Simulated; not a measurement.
Debugging vertical spin-state energies of H4OSSn, SMILES [OH][SnH2][SH] (unnamed code through its Python package).

`spin_h4ossn.py`
```python
# -*- coding: utf-8 -*-
'''Vertical spin-state energies of H4OSSn.'''

import dft

BASIS = 'x2c-TZVPPall'
FUNCTIONAL = 'b3lyp'

geometry_ang = [
    ('O', (-1.222, -0.9679, -0.7166)),
    ('Sn', (0.0239, 0.444, -0.1271)),
    ('S', (2.075, -0.6237, 0.4575)),
    ('H', (-2.0154, -0.3992, -0.9474)),
    ('H', (0.3119, 1.5845, -1.438)),
    ('H', (-0.6172, 1.3023, 1.2668)),
    ('H', (1.5049, -1.408, 1.459)),
]
mol = dft.Crystal.molecule()
for symbol, xyz in geometry_ang:
    mol = mol.atom(symbol, xyz)

base = (
    mol.calculation()
    .basis(gaussian=BASIS)
    .functional(FUNCTIONAL)
    .hubbard('O', 'p', u_eff=4.0)
)
found = {}
for unpaired in [0, 2]:
    report = base.spin('collinear', total=unpaired).run(threads=1, pin='off').report
    s = unpaired / 2
    found[unpaired] = report['free_energy_ev']
    print(f'2S+1 = {unpaired + 1}: E = {found[unpaired]:.5f} eV, <S^2> = {abs(report["mean_field"]["state"]["spin_squared"]):.3f} (pure state {s * (s + 1):.2f})')
lowest = min(found, key=found.get)
for unpaired, e in found.items():
    print(f'multiplicity {unpaired + 1}: {96.485332 * (e - found[lowest]):.1f} kJ/mol above the lowest')
```

```console
$ python spin_h4ossn.py
Traceback (most recent call last):
  File "spin_h4ossn.py", line 30, in <module>
    report = base.spin('collinear', total=unpaired).run(threads=1, pin='off').report
             ~~~~~~~~~~~~~~~~~~~~~~~~~~~~~~~~~~~~~~~~~~^^^^^^^^^^^^^^^^^^^^^^
  ...
dft.RefusalError: invalid value for `basis.gaussian`: such a run doesn't read hamiltonian.hubbard; remove what it names
```
(Library frames cut from the traceback.)

Why does it end like this?

The fault: a Hubbard U isn't read in a Gaussian basis. The change:

```diff
--- before
+++ after
@@ -25,3 +25,2 @@
     .functional(FUNCTIONAL)
-    .hubbard('O', 'p', u_eff=4.0)
 )
```

After the fix:

```console
$ python spin_h4ossn.py
2S+1 = 1: E = -181058.46826 eV, <S^2> = 0.000 (pure state 0.00)
2S+1 = 3: E = -181053.49757 eV, <S^2> = 2.012 (pure state 2.00)
multiplicity 1: 0.0 kJ/mol above the lowest
multiplicity 3: 479.6 kJ/mol above the lowest
```

Reading the output:
- Total energies depend on the basis set; only differences at equal settings carry meaning.
- The geometry is a force-field or estimated start, not a minimum of this method, and the basis set is short of its limit. All parts are taken at fixed geometry, without zero-point energy.
- b3lyp holds the VWN-RPA fit, as in Gaussian; the form of ORCA and Turbomole is b3lyp5.
- Spin-orbit coupling, which mixes and shifts the spin states of heavy atoms, is left out.
- Run time: 71 s on 1 thread of Arm Neoverse V1, with other jobs on the host, peak memory 0.77 GiB.
